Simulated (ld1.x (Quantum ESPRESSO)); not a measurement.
# Rhenium: generating and testing a TM potential

Aim: build the potential from the settings below, then test how well it stands in for the atom: other configurations, scattering, ghost states and the plane-wave cutoff that it needs.

Method: ld1.x (Quantum ESPRESSO) 7.5, PBE, scalar-relativistic.

**1. Settings**

The settings as typed:

```
element                 : rhenium (Re, Z = 75)
type                    : norm-conserving Troullier–Martins (Kleinman–Bylander form)
frozen core             : [Xe] 4f14
valence charge          : 7
reference configuration : 5d5 6s2 6p0
partial waves           : 6s (bound): rc 2.20 bohr; 6p (bound, empty): rc 3.25 bohr; 5d (bound): rc 1.70 bohr
local potential         : the d channel
core correction         : a·sin(br)/r model core inside 1.55 bohr
```

The outer shells as boxes (Hund's rule for the drawing; the calculation is spin-unpolarised):

```
[Xe] core
4f [↑↓][↑↓][↑↓][↑↓][↑↓][↑↓][↑↓]
5d [↑ ][↑ ][↑ ][↑ ][↑ ]
6s [↑↓]
6p [  ][  ][  ]
```

The nodes and maxima of the atom's own shells, from an earlier all-electron run, set the scale for the radii.

All-electron outer shells of the reference configuration (PBE, scalar-relativistic, ld1.x):

```json
{"shell": "5p", "level (eV)": "-47.01", "outermost node (bohr)": "0.56", "outermost maximum (bohr)": "1.06"}
{"shell": "4f", "level (eV)": "-42.31", "outermost node (bohr)": "–", "outermost maximum (bohr)": "0.41"}
{"shell": "6s", "level (eV)": "-5.94", "outermost node (bohr)": "1.24", "outermost maximum (bohr)": "2.57"}
{"shell": "5d", "level (eV)": "-5.37", "outermost node (bohr)": "0.62", "outermost maximum (bohr)": "1.41"}
{"shell": "6p", "level (eV)": "-1.32", "outermost node (bohr)": "1.48", "outermost maximum (bohr)": "3.65"}
```

**2. Generating the potential**

File Re.in:

```
 &input
   title='Re', zed=75., rel=1, dft='PBE', iswitch=3,
   config='[Xe] 4f14 5d5 6s2 6p0',
   nld=3, rlderiv=3.55, eminld=-2.0, emaxld=5.0, deld=0.02
 /
 &inputp
   pseudotype=2, tm=.true., lloc=2,
   nlcc=.true., rcore=1.55,
   file_pseudopw='Re.UPF', file_wfcaegen='ae.wfc', file_wfcncgen='nc.wfc', file_beta='beta', file_chi='chi'
 /
3
6S  1  0   2.00   0.00  2.20  2.20  0.0
6P  2  1   0.00   0.00  3.25  3.25  0.0
5D  3  2   5.00   0.00  1.70  1.70  0.0
 &test
   configts(1)='5d5 6s2 6p0'
 /
```

The run is started by

```sh
ld1.x < Re.in > Re.out
```

What the program wrote to Re.out (without the banner and most projector matrices):

```text
     Program LD1 v.7.5
     --------------------------- All-electron run ----------------------------

     Re
     scalar relativistic calculation

     atomic number is 75.00
     dft =PBE   lsd =0 sic =0 latt =0  beta=0.20 tr2=1.0E-14
     Exchange-correlation= PBE
                           (   1   4   3   4   0   0   0)
     mesh =1275 r(mesh) = 100.23444 a.u. xmin = -7.00 dx = 0.01250
     1 Ry =  13.60569312 eV, c = 137.03599908

     n l     nl                  e(Ry)          e(Ha)          e(eV)
     1 0     1S 1( 2.00)     -5267.4769     -2633.7385    -71667.6744
     2 0     2S 1( 2.00)      -913.2682      -456.6341    -12425.6473
     2 1     2P 1( 6.00)      -796.8984      -398.4492    -10842.3545
     3 0     3S 1( 2.00)      -211.4388      -105.7194     -2876.7719
     3 1     3P 1( 6.00)      -177.1313       -88.5657     -2409.9947
     4 0     4S 1( 2.00)       -44.1250       -22.0625      -600.3514
     4 1     4P 1( 6.00)       -32.8744       -16.4372      -447.2790
     3 2     3D 1(10.00)      -138.2712       -69.1356     -1881.2760
     5 0     5S 1( 2.00)        -6.2658        -3.1329       -85.2509
     5 1     5P 1( 6.00)        -3.4552        -1.7276       -47.0102
     4 2     4D 1(10.00)       -18.7666        -9.3833      -255.3319
     4 3     4F 1(14.00)        -3.1096        -1.5548       -42.3086
     5 2     5D 1( 5.00)        -0.3944        -0.1972        -5.3666
     6 0     6S 1( 2.00)        -0.4368        -0.2184        -5.9431
     6 1     6P 1( 0.00)        -0.0969        -0.0485        -1.3188

     final scf error:  7.4E-15 reached in  28 iterations

     Etot =  -33384.463864 Ry,  -16692.231932 Ha, -454218.770407 eV

     Ekin =   36900.500848 Ry,   18450.250424 Ha,  502056.890627 eV
     Encl =  -82648.425118 Ry,  -41324.212559 Ha,-1124489.109253 eV
     Eh   =   13024.213036 Ry,    6512.106518 Ha,  177203.445741 eV
     Exc  =    -660.752631 Ry,    -330.376315 Ha,   -8989.997522 eV

     normalization and overlap integrals

     s(1S/1S) =  1.000000  <r> =   0.0180  <r2> =    0.0004  r(max) =   0.0112
     s(2S/2S) =  1.000000  <r> =   0.0762  <r2> =    0.0069  r(max) =   0.0644
     s(2P/2P) =  1.000000  <r> =   0.0683  <r2> =    0.0057  r(max) =   0.0527
     s(3S/3S) =  1.000000  <r> =   0.1974  <r2> =    0.0446  r(max) =   0.1818
     s(3P/3P) =  1.000000  <r> =   0.1979  <r2> =    0.0454  r(max) =   0.1795
     s(4S/4S) =  1.000000  <r> =   0.4405  <r2> =    0.2190  r(max) =   0.4148
     s(4P/4P) =  1.000000  <r> =   0.4686  <r2> =    0.2497  r(max) =   0.4306
     s(3D/3D) =  1.000000  <r> =   0.1792  <r2> =    0.0376  r(max) =   0.1470
     s(5S/5S) =  1.000000  <r> =   1.0356  <r2> =    1.2047  r(max) =   0.9347
     s(5P/5P) =  1.000000  <r> =   1.2080  <r2> =    1.6546  r(max) =   1.0592
     s(4D/4D) =  1.000000  <r> =   0.5000  <r2> =    0.2895  r(max) =   0.4415
     s(4F/4F) =  1.000000  <r> =   0.5805  <r2> =    0.4193  r(max) =   0.4148
     s(5D/5D) =  1.000000  <r> =   1.9322  <r2> =    4.5493  r(max) =   1.4120
     s(6S/6S) =  1.000000  <r> =   3.0715  <r2> =   10.8016  r(max) =   2.5728
     s(6P/6P) =  1.000000  <r> =   4.7579  <r2> =   26.7682  r(max) =   3.6510

     ------------------------ End of All-electron run ------------------------

     --------------------- Generating NC pseudopotential ---------------------

      Generating local pot.: lloc=2, matching radius rcloc =   1.7000

      Computing core charge for nlcc:

       r > 1.56 : true rho core
       r < 1.56 : rho core = a sin(br)/r    a=   5.99  b=   1.71

      Integrated core pseudo-charge :   7.17

      Wfc   6S  rcut= 2.187  Using Troullier-Martins method

      Wfc   6P  rcut= 3.263  Using Troullier-Martins method

     ------------------- End of pseudopotential generation -------------------

     [... the all-electron block is printed once more ...]


     Computing logarithmic derivative in   3.53878
     Computing logarithmic derivative in   3.53878
     Computing the partial wave expansion
     R is outside the sphere for l=    0 j= 0.00
     R is outside the sphere for l=    1 j= 0.00
       no projector for channel:   2

     ---------------------- Testing the pseudopotential ----------------------

     Re
     scalar relativistic calculation

     atomic number is 75.00   valence charge is  7.00
     dft =PBE   lsd =0 sic =0 latt =0  beta=0.20 tr2=1.0E-14
     mesh =1275 r(mesh) = 100.23444 xmin = -7.00 dx = 0.01250

     n l     nl             e AE (Ry)        e PS (Ry)    De AE-PS (Ry)
     3 2     5D   1( 5.00)       -0.39444       -0.39444       -0.00000
     1 0     6S   1( 2.00)       -0.43681       -0.43681        0.00000
     2 1     6P   1( 0.00)       -0.09693       -0.09693        0.00000

     eps = 5.0E-15  iter = 10

     Etot =  -33384.463864 Ry,  -16692.231932 Ha, -454218.770407 eV
     Etotps =   -30.154226 Ry,     -15.077113 Ha,    -410.269147 eV

     Ekin =      18.149041 Ry,       9.074521 Ha,     246.930287 eV
     Encl =     -54.559951 Ry,     -27.279975 Ha,    -742.325948 eV
     Ehrt =      19.831665 Ry,       9.915833 Ha,     269.823551 eV
     Ecxc =     -14.598748 Ry,      -7.299374 Ha,    -198.626085 eV
     (Ecc =      -8.226371 Ry,      -4.113185 Ha,    -111.925473 eV)
     Epseu=       1.023766 Ry,       0.511883 Ha,      13.929048 eV

     ---------------------- End of pseudopotential test ----------------------
```

Run time: 2.1 s. Hardware: 1 thread of Neoverse-V1, shared host. (Generation and the later configuration tests together.)

All-electron and pseudo partial waves u(r) = r·R(r), from the program's wave files:

```
r (bohr)    6s AE   6s PS
   0.163  -0.1232  0.0218
   0.325   0.1859  0.0441
   0.488   0.0316  0.0682
   0.650  -0.2169  0.0945
   0.813  -0.3057  0.1246
   0.975  -0.2456  0.1598
   1.138  -0.1047  0.2026
   1.300   0.0601  0.2548
   1.463   0.2182  0.3184
   1.625   0.3522  0.3915
   1.788   0.4591  0.4688
   1.950   0.5380  0.5390
   2.113   0.5928  0.5928
   2.275   0.6265  0.6265
   2.438   0.6433  0.6433
   2.600   0.6465  0.6465
   2.763   0.6389  0.6389
   2.925   0.6233  0.6233
   3.088   0.6014  0.6014
   3.250   0.5754  0.5754
   3.413   0.5464  0.5464
   3.575   0.5158  0.5158
   3.738   0.4842  0.4842
   3.900   0.4528  0.4528
   4.063   0.4216  0.4216
   4.225   0.3914  0.3914
```

**3. Transferability test**

File Re.test.in:

```
 &input
   title='Re', zed=75., rel=1, dft='PBE', iswitch=2,
   config='[Xe] 4f14 5d5 6s2 6p0'
 /
 &test
   file_pseudo='Re.UPF', nconf=8,
   configts(1)='5d5 6s2 6p0',
   configts(2)='5d5 6s1 6p0',
   configts(3)='5d5 6s0 6p0',
   configts(4)='5d4 6s0 6p0',
   configts(5)='5d4 6s2 6p1',
   configts(6)='5d5 6s1.5 6p0',
   configts(7)='5d5 6s0 6p1',
   configts(8)='5d3 6s0 6p0'
 /
```

The run is started by

```sh
ld1.x < Re.test.in > Re.test.out
```

Re.test.out, the pseudopotential blocks, each with the warnings that came before it:

```text
     ---------------------- Testing the pseudopotential ----------------------

     Re
     scalar relativistic calculation

     atomic number is 75.00   valence charge is  7.00
     dft =PBE   lsd =0 sic =0 latt =0  beta=0.20 tr2=1.0E-14
     mesh =1275 r(mesh) = 100.23444 xmin = -7.00 dx = 0.01250

     n l     nl             e AE (Ry)        e PS (Ry)    De AE-PS (Ry)
     3 2     5D   1( 5.00)       -0.39444       -0.39444       -0.00000
     1 0     6S   1( 2.00)       -0.43681       -0.43681        0.00000
     2 1     6P   1( 0.00)       -0.09693       -0.09693       -0.00000

     eps = 1.4E-15  iter = 10

     Etot =  -33384.463864 Ry,  -16692.231932 Ha, -454218.770407 eV
     Etotps =   -30.154226 Ry,     -15.077113 Ha,    -410.269140 eV

     Ekin =      18.149042 Ry,       9.074521 Ha,     246.930291 eV
     Encl =     -54.559950 Ry,     -27.279975 Ha,    -742.325943 eV
     Ehrt =      19.831665 Ry,       9.915833 Ha,     269.823549 eV
     Ecxc =     -14.598748 Ry,      -7.299374 Ha,    -198.626084 eV
     (Ecc =      -8.226371 Ry,      -4.113185 Ha,    -111.925473 eV)
     Epseu=       1.023766 Ry,       0.511883 Ha,      13.929047 eV

     ---------------------- End of pseudopotential test ----------------------

     Warning: n=2, l=1 expected 0 nodes, found 1
     ---------------------- Testing the pseudopotential ----------------------

     Re
     [...]
     n l     nl             e AE (Ry)        e PS (Ry)    De AE-PS (Ry)
     3 2     5D   1( 5.00)       -0.95120       -0.94983       -0.00138
     1 0     6S   1( 1.00)       -0.93218       -0.93340        0.00122
     2 1     6P   1( 0.00)       -0.51217       -0.51217        0.00000

     eps = 5.7E-15  iter = 16

     Etot =  -33383.784153 Ry,  -16691.892077 Ha, -454209.522475 eV
     Etotps =   -29.473722 Ry,     -14.736861 Ha,    -401.010413 eV
     dEtot_ae =       0.679710 Ry
     dEtot_ps =       0.680504 Ry,   Delta E=      -0.000793 Ry

     [...]
     ---------------------- End of pseudopotential test ----------------------

     ---------------------- Testing the pseudopotential ----------------------

     Re
     [...]
     n l     nl             e AE (Ry)        e PS (Ry)    De AE-PS (Ry)
     3 2     5D   1( 5.00)       -1.57405       -1.57220       -0.00185
     1 0     6S   1( 0.00)       -1.47497       -1.47852        0.00354
     2 1     6P   1( 0.00)       -0.98431       -0.98431        0.00000

     eps = 9.2E-15  iter =  7

     Etot =  -33382.584513 Ry,  -16691.292256 Ha, -454193.200530 eV
     Etotps =   -28.271424 Ry,     -14.135712 Ha,    -384.652321 eV
     dEtot_ae =       1.879351 Ry
     dEtot_ps =       1.882801 Ry,   Delta E=      -0.003450 Ry

     [...]
     ---------------------- End of pseudopotential test ----------------------

     ---------------------- Testing the pseudopotential ----------------------

     Re
     [...]
     n l     nl             e AE (Ry)        e PS (Ry)    De AE-PS (Ry)
     3 2     5D   1( 4.00)       -2.42984       -2.44279        0.01295  !
     1 0     6S   1( 0.00)       -2.16150       -2.16762        0.00612  !
     2 1     6P   1( 0.00)       -1.57807       -1.57807        0.00000

     eps = 4.1E-16  iter =  7

     Etot =  -33380.590613 Ry,  -16690.295306 Ha, -454166.072145 eV
     Etotps =   -26.272760 Ry,     -13.136380 Ha,    -357.459111 eV
     dEtot_ae =       3.873251 Ry
     dEtot_ps =       3.881466 Ry,   Delta E=      -0.008215 Ry

     [...]
     ---------------------- End of pseudopotential test ----------------------

     BEWARE! Errors in PS-KS equations
     ---------------------- Testing the pseudopotential ----------------------

     Re
     [...]
     n l     nl             e AE (Ry)        e PS (Ry)    De AE-PS (Ry)
     3 2     5D   1( 4.00)       -0.62406       -1.10028        0.47622  !
     1 0     6S   1( 2.00)       -0.57100       -1.00447        0.43347  !
     2 1     6P   1( 1.00)       -0.17627       -0.17627        0.00000

     eps = 1.4E-15  iter = 29

     Etot =  -33384.092157 Ry,  -16692.046078 Ha, -454213.713076 eV
     Etotps =   -29.595004 Ry,     -14.797502 Ha,    -402.660545 eV
     dEtot_ae =       0.371707 Ry
     dEtot_ps =       0.559221 Ry,   Delta E=      -0.187515 Ry

     [...]
     ---------------------- End of pseudopotential test ----------------------

     ---------------------- Testing the pseudopotential ----------------------

     Re
     [...]
     n l     nl             e AE (Ry)        e PS (Ry)    De AE-PS (Ry)
     3 2     5D   1( 5.00)       -0.66349       -0.66276       -0.00073
     1 0     6S   1( 1.50)       -0.67770       -0.67821        0.00051
     2 1     6P   1( 0.00)       -0.29555       -0.29583        0.00029

     eps = 5.5E-15  iter =  8

     Etot =  -33384.185965 Ry,  -16692.092983 Ha, -454214.989401 eV
     Etotps =   -29.876099 Ry,     -14.938050 Ha,    -406.485038 eV
     dEtot_ae =       0.277899 Ry
     dEtot_ps =       0.278126 Ry,   Delta E=      -0.000228 Ry

     [...]
     ---------------------- End of pseudopotential test ----------------------

     BEWARE! Errors in PS-KS equations
     Warning: n=3, l=2 expected 0 nodes, found 1
     ---------------------- Testing the pseudopotential ----------------------

     Re
     [...]
     n l     nl             e AE (Ry)        e PS (Ry)    De AE-PS (Ry)
     3 2     5D   1( 5.00)       -1.04989       -1.57220        0.52231  !
     1 0     6S   1( 0.00)       -1.00221       -1.30287        0.30066  !
     2 1     6P   1( 1.00)       -0.56827       -0.63907        0.07080  !

     eps = 7.7E-15  iter = 63

     Etot =  -33383.357375 Ry,  -16691.678688 Ha, -454203.715864 eV
     Etotps =   -28.910496 Ry,     -14.455248 Ha,    -393.347340 eV
     dEtot_ae =       1.106488 Ry
     dEtot_ps =       1.243729 Ry,   Delta E=      -0.137241 Ry

     [...]
     ---------------------- End of pseudopotential test ----------------------

     Warning: n=1, l=0 expected 0 nodes, found 1
     ---------------------- Testing the pseudopotential ----------------------

     Re
     [...]
     n l     nl             e AE (Ry)        e PS (Ry)    De AE-PS (Ry)
     3 2     5D   1( 3.00)       -3.36947       -3.41108        0.04161  !
     1 0     6S   1( 0.00)       -2.90976       -3.06938        0.15962  !
     2 1     6P   1( 0.00)       -2.23755       -2.23755        0.00000

     eps = 7.9E-16  iter =  7

     Etot =  -33377.697909 Ry,  -16688.848954 Ha, -454126.714899 eV
     Etotps =   -23.353311 Ry,     -11.676656 Ha,    -317.737983 eV
     dEtot_ae =       6.765955 Ry
     dEtot_ps =       6.800915 Ry,   Delta E=      -0.034960 Ry

     [...]
     ---------------------- End of pseudopotential test ----------------------
```

2 tests gave no usable energy difference (5d4 6s2 6p1; 5d5 6s0 6p1).

The tests as a table, with energies relative to 5d5 6s2 6p0. A star marks tests that logged a warning.

```tsv
valence configuration	charge	ΔE all-electron (eV)	error AE − PS (meV)
5d5 6s1 6p0 *	+1	9.248	-11
5d5 6s0 6p0	+2	25.570	-47
5d4 6s0 6p0	+3	52.698	-112
5d5 6s1.5 6p0	+0.5	3.781	-3.1
5d3 6s0 6p0 *	+4	92.056	-476
```

**4. Does it scatter like the atom?**

Taken from the files of the generation run. The phase is arctan(r·u′/u) with u = r·R, unwrapped, with energies in Ry. A pole is an energy at which the radial function vanishes at the test radius. The pseudo phase is shifted by a multiple of π to meet the all-electron one at the reference energy. Levels narrower than the energy grid can be missing from the poles. The last column is the largest difference on the grid between −1 and +1 Ry.

| channel | radius (bohr) | reference (Ry) | poles AE | poles PS | window around the reference with phases within 0.05 rad (Ry) | largest difference near zero (rad) |
| --- | --- | --- | --- | --- | --- | --- |
| s | 3.54 | -0.44 | 0.20, 4.69 | 0.20, 3.98 | below 1.6 | 0.006 |
| p | 3.54 | -0.10 | 1.16 | -0.58, 1.19 | -0.5 to 2.9 | 3.124 |
| d | 3.54 | -0.39 | -0.27, 2.90 | -0.27, 2.88 | below 4.8 | 0.004 |

Phases (rad) along the scan:

```
E (Ry)    p AE    p PS    d AE    d PS
 -2.00   1.350   4.489   1.368   1.368
 -1.52   1.308   4.446   1.335   1.335
 -1.04   1.232   4.365   1.268   1.268
 -0.56   1.038   1.123   0.818   0.818
 -0.08   0.032   0.032  -1.734  -1.734
  0.40  -1.258  -1.251  -1.946  -1.946
  0.88  -1.504  -1.498  -2.431  -2.435
  1.36  -1.609  -1.603  -3.969  -3.976
  1.84  -1.690  -1.684  -4.475  -4.477
  2.32  -1.791  -1.788  -4.623  -4.625
  2.80  -2.015  -2.038  -4.700  -4.702
  3.28  -3.115  -3.445  -4.757  -4.760
  3.76  -4.290  -4.388  -4.814  -4.819
  4.24  -4.519  -4.567  -4.895  -4.905
  4.72  -4.608  -4.643  -5.072  -5.107
```

**5. Plane-wave convergence, by spherical Bessel functions**

This step uses the generator's waves and projectors in a separate script. Basis: spherical Bessel functions vanishing at 20 bohr, q² up to the cutoff; potential fixed at the reference.

All-electron valence levels (Ry): 6s -0.4368, 6p -0.0969, 5d -0.3944. The lowest levels of each channel (Ry) by cutoff; the last column sums, over occupied levels, occupation times the distance from the level at 400 Ry. A positive value at high cutoff is not a bound level.

```
cutoff (Ry)     s #1     s #2     p #1     p #2     d #1    f #1  Σ f·Δε (mRy)
          8  -1.4760  -0.4214  -0.0969   0.0509  -0.0665  0.1113        1670.3
         10  -2.2234  -0.4281  -0.0969   0.0509  -0.1383  0.1113        1298.0
         12  -2.7746  -0.4323  -0.0969   0.0507  -0.2113  0.1113         924.8
         18  -3.3718  -0.4360  -0.4113  -0.0969  -0.3420  0.1113         263.7
         21  -3.4267  -0.4361  -0.5085  -0.0969  -0.3680  0.1113         133.7
         25  -3.4434  -0.4361  -0.5725  -0.0969  -0.3827  0.1113          60.2
         30  -3.4466  -0.4365  -0.5912  -0.0969  -0.3918  0.1113          13.7
         35  -3.4468  -0.4367  -0.5950  -0.0969  -0.3941  0.1113           2.2
         40  -3.4472  -0.4367  -0.5952  -0.0969  -0.3943  0.1113           0.9
         45  -3.4474  -0.4367  -0.5953  -0.0969  -0.3943  0.1113           0.8
         50  -3.4475  -0.4368  -0.5954  -0.0969  -0.3943  0.1113           0.6
        400  -3.4477  -0.4368  -0.5958  -0.0969  -0.3944  0.1113           0.0
```

The sum stays within 10 mRy from 35 Ry and within 1 mRy from 40 Ry. The sum leaves out empty levels, which can need more. Ghost test: ghost states, bound below the all-electron valence or empty levels of the same l: s at -46.9 eV, p at -8.1 eV.

**6. What came out**

| quantity | value |
| --- | --- |
| cutoffs for 10 and 1 mRy, occupied levels | 35 Ry and 40 Ry |
| bound ghosts | s at -46.91 eV, p at -8.11 eV |
| largest test error (AE − PS) | -476 meV, for 5d3 6s0 6p0 (one of 4 tests with a warning) (2 tests unsolved) |
| largest phase difference near zero energy, channels read | 3.124 rad |

What this shows: A bound ghost (s, p) makes it unfit for use: electrons can fall into a state that the atom doesn't have. The worst unpolarised test, 5d3 6s0 6p0, is off by 476 meV on 92.1 eV; by total energies transferability rates as poor. That test lies far up in energy; among those under 40 eV, nearer to bonding, the largest error is 47 meV. Of the tests 2 gave no usable energy difference, which is a warning in itself. The potential is soft on the atom at that tolerance: the looser tolerance needs 35 Ry. The slowest occupied level is 5d: taken alone it needs 35 Ry to come within 1 mRy, against 18 Ry for 6s. Near zero energy the largest phase difference among the channels read is 3.12 rad, in the p channel. A step near π is an extra or missing state, not a misfit of shape. The pseudo curves have a pole with no partner nearby in the atom's: p at -0.58 Ry. All of this concerns the isolated atom, not yet a solid.
